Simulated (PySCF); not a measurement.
**C4H14Si2: a tour of settings**

Aim: see how C4H14Si2 (`C[SiH2][SiH2]C(C)C`) answers to the choice of functional, basis, grid and SCF options, and what happens with inputs that are wrong on purpose.

Computed with PySCF 2.14.0, with density-fitted response routines of our own, on a single molecule, in the gas phase or a continuum. Atoms count from 0, in the outputs and in this text.

1 further run of the same task is left out (for a known fault of the program).

### 1 The starting structure

20 atoms, charge 0, multiplicity 1; geometry from: GFN2-xTB.

Bonds of the start (Å): C0–Si1 1.90, Si1–Si2 2.32, Si2–C3 1.92, C3–C4 1.53, C3–C5 1.53, C0–H6 1.09, C0–H7 1.09, C0–H8 1.09, Si1–H9 1.47, Si1–H10 1.47, Si2–H11 1.47, Si2–H12 1.47, C3–H13 1.10, C4–H14 1.09, C4–H15 1.09, C4–H16 1.09, C5–H17 1.09, C5–H18 1.09, C5–H19 1.09.

### 2 NMR shieldings: CAM-B3LYP/3-21G in acetone

The job: settings as JSON, then the geometry in Å.

```
{"job": {"kind": "nmr", "xc": "CAM-B3LYP", "basis": "3-21G", "solvent": "acetone", "pop": false}, "charge": 0, "multiplicity": 1}
C      2.549065     0.907087     1.333583
Si     1.753807     1.417772    -0.317890
Si     0.422268    -0.277310    -1.162857
C     -0.988822    -0.752491     0.045286
C     -1.859955    -1.869796    -0.520121
C     -1.851327     0.459305     0.385827
H      1.798187     0.726287     2.097909
H      3.127788    -0.005594     1.221364
H      3.218628     1.674984     1.710049
H      1.035653     2.680435    -0.077853
H      2.846275     1.758198    -1.241275
H      1.169345    -1.517322    -1.435510
H     -0.215536     0.085399    -2.438813
H     -0.544935    -1.119840     0.978174
H     -1.264452    -2.751505    -0.746122
H     -2.347171    -1.545233    -1.437315
H     -2.634463    -2.155196     0.191908
H     -1.260180     1.243754     0.854812
H     -2.653376     0.183848     1.070674
H     -2.305946     0.867896    -0.514866
```

Method: GIAO CAM-B3LYP/3-21G NMR shielding, non-relativistic, IEF-PCM acetone.

Command:

```
> OMP_NUM_THREADS=1 python probes_run.py task.json out
```

The driver reads the jobs from task.json and runs them one after another.

Log:

```text
coarse grid: 16272 points
cycle   1  E = -735.7156831472  dE = -1.988e-01  |g| = 3.139e-01  |ddm| = 3.687e+00
cycle   2  E = -735.7276068275  dE = -1.192e-02  |g| = 2.443e-01  |ddm| = 5.552e-01
cycle   3  E = -735.7430522266  dE = -1.545e-02  |g| = 2.378e-02  |ddm| = 2.525e-01
cycle   4  E = -735.7432108992  dE = -1.587e-04  |g| = 7.975e-03  |ddm| = 4.059e-02
cycle   5  E = -735.7432271306  dE = -1.623e-05  |g| = 1.127e-03  |ddm| = 8.798e-03
cycle   6  E = -735.7432274783  dE = -3.476e-07  |g| = 2.923e-04  |ddm| = 1.907e-03
final grid: 143896 points
cycle   7  E = -735.7933310474  dE = -9.228e-06  |g| = 1.984e-03  |ddm| = 1.117e-02
cycle   8  E = -735.7933316039  dE = -5.565e-07  |g| = 1.562e-03  |ddm| = 4.139e-03
cycle   9  E = -735.7933322188  dE = -6.149e-07  |g| = 1.275e-04  |ddm| = 1.492e-03
cycle  10  E = -735.7933322243  dE = -5.431e-09  |g| = 4.586e-05  |ddm| = 2.421e-04
cycle  11  E = -735.7933322250  dE = -7.153e-10  |g| = 1.133e-05  |ddm| = 7.802e-05
converged SCF energy = -735.7933322250

GIAO shielding tensors (ppm)
atom      isotropic    diamagn.    paramagn.     s11        s22        s33       span
  0 C      217.564     251.860     -34.296    211.534    220.232    220.926      9.392
  1 Si     533.303     873.142    -339.839    506.332    526.863    566.714     60.382
  2 Si     518.250     875.058    -356.808    476.009    503.479    575.262     99.253
  3 C      197.239     241.624     -44.385    188.398    199.986    203.333     14.935
  4 C      185.813     245.277     -59.464    170.721    178.096    208.620     37.899
  5 C      187.124     246.549     -59.426    173.742    181.189    206.439     32.697
  6 H       33.098      31.083       2.015     27.305     32.086     39.903     12.598
  7 H       33.177      30.749       2.427     27.970     30.834     40.726     12.757
  8 H       32.945      30.071       2.875     27.422     29.313     42.101     14.680
  9 H       29.715      30.096      -0.381     26.456     27.675     35.015      8.559
 10 H       29.968      29.917       0.051     25.879     27.622     36.403     10.525
 11 H       29.749      30.827      -1.078     25.739     28.078     35.429      9.690
 12 H       30.064      30.831      -0.766     26.307     28.582     35.303      8.996
 13 H       31.965      31.832       0.133     27.469     30.499     37.927     10.458
 14 H       31.739      30.233       1.505     26.298     30.018     38.899     12.601
 15 H       32.058      30.896       1.162     28.059     30.249     37.866      9.807
 16 H       31.688      31.602       0.086     26.809     28.950     39.305     12.496
 17 H       31.809      30.626       1.183     25.609     32.172     37.645     12.036
 18 H       31.753      32.619      -0.866     27.023     29.010     39.226     12.203
 19 H       32.120      31.881       0.239     28.602     30.101     37.658      9.056
```

Wall time 9.3 s (1 thread of Arm Neoverse V2, shared host); peak memory 0.63 GiB.

No reference compound was run at this level, so shieldings alone are listed. Atoms listed in one row are averaged.

```
                       atoms                               environment  σ (ppm)
                      C4, C5                             methyl carbon    186.5
                          C3                       sp3 CH bonded to Si    197.2
                          C0                methyl carbon bonded to Si    217.6
                     H9, H10     hydrogen on a silicon bonded to C, Si    29.84
                    H11, H12     hydrogen on a silicon bonded to C, Si    29.91
H14, H15, H16, H17, H18, H19               hydrogen on a methyl carbon    31.86
                         H13        hydrogen on an sp3 CH bonded to Si    31.96
                  H6, H7, H8  hydrogen on a methyl carbon bonded to Si    33.07
                         Si2              silicon bonded to C, Si, 2 H    518.2
                         Si1              silicon bonded to C, Si, 2 H    533.3
```

### 3 Ultraviolet spectrum: SCAN/def2-SVPD

Settings changed since step 2:

```diff
@@ -1,2 +1,2 @@
-{"job": {"kind": "nmr", "xc": "CAM-B3LYP", "basis": "3-21G", "solvent": "acetone", "pop": false}, "charge": 0, "multiplicity": 1}
+{"job": {"kind": "uv", "xc": "SCAN", "basis": "def2-SVPD", "nstates": 3, "ntriplets": 0, "tda": true, "scf": {"conv": 0.01, "max_cycle": 90}}, "charge": 0, "multiplicity": 1}
 C      2.549065     0.907087     1.333583
```

Method: SCAN/def2-SVPD.

Log:

```text
NotImplementedError: meta-GGA kernel
```

It took 18 s on 1 thread of Arm Neoverse V2, shared host; peak memory 0.77 GiB.

**What went wrong.** This response code has no terms for the kinetic-energy density, so it refuses meta-GGA functionals here. Cure: take a GGA or a hybrid, or another code.

(Continued in part 2 of 2.)
